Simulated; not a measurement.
# ZnO: the cost of one run

Method: DFT PBE+D3(BJ), scalar-relativistic, plane waves, PAW.

16 further runs of the same task are left out: 16 set aside as unsound or not needed. Runs told in other sessions of the task aren't counted.

## 1. Starting point

Symmetry: P-3m1, No. 164, trigonal system. Conventional cell: a = 3.272 Å, b = 3.272 Å, c = 17.500 Å, α = 90.00°, β = 90.00°, γ = 120.00°. Around Zn (site symmetry 3m) lie 3 O at 1.89 Å. O (site symmetry 3m) is surrounded by 3 Zn at 1.89 Å.

Coordinates:

```
CELL_PARAMETERS angstrom
3.27185 0.00000 0.00000
-1.63593 2.83351 0.00000
0.00000 0.00000 17.50000
ATOMIC_POSITIONS crystal
Zn 0.33333 0.66667 0.25714
O 0.66667 0.33333 0.25714
Zn 0.33333 0.66667 0.45714
O 0.00000 0.00000 0.45714
```

This is the geometry of the first run shown, built on a cell relaxed beforehand with the same method.

## 2. Plan of the line

Atoms count from 1 in the order of the input.

The upper layer of a bilayer is slid along a line and lifted, both layers rigid.

First coordinate, slide of the upper layer along the long diagonal of the hexagonal surface cell, from Zn3 above Zn1: 9 values from 0.00 to 5.04 Å, periodic. Second coordinate, distance between the facing planes of atoms: 6 values from 3.50 to 5.30 Å.

Nothing else is relaxed. Energies count from the two layers apart. Points are written as (first, second).

## 3. The run at (0.00 Å, 3.50 Å)

The cell repeats along c, and a dipole correction in the vacuum removes the field between the copies.

Contents of input.yaml:

```yaml
crystal:
  lattice:
    - [3.2718507662, 0.0, 0.0]
    - [-1.6359253831, 2.8335058809, 0.0]
    - [0.0, 0.0, 17.5]
  atoms:
    - { symbol: Zn, position: [0.3333333333, 0.6666666667, 0.2571428571] }
    - { symbol: O, position: [0.6666666667, 0.3333333333, 0.2571428571] }
    - { symbol: Zn, position: [0.3333333333, 0.6666666667, 0.4571428571] }
    - { symbol: O, position: [0.0, 1.0, 0.4571428571] }
basis:
  ecutwfc: 420
kpoints:
  mp_grid: { grid: [9, 9, 1] }
hamiltonian:
  xc: pbe
  pseudopotentials: { kind: paw, paw: { folder: soft_1 } }
  dispersion: d3bj
scf:
  occupations: { method: gaussian, width: 0.05 }
output:
  forces: true
  eigenvalues: true
efield:
  axis: 3
  dipole_correction: true
  ramp_width: 0.04
```

On the command line:

```bash
$ dft run input.yaml --threads 1 --pin off --max-ram 3072MiB --backend cpu --events-out ev --progress --plain --runs-dir out
```

**Question.** How long does this run take on 1 thread of Arm Neoverse V2, shared host, and how much memory does it need?

About 4.2 s, with a peak of 0.34 GiB.
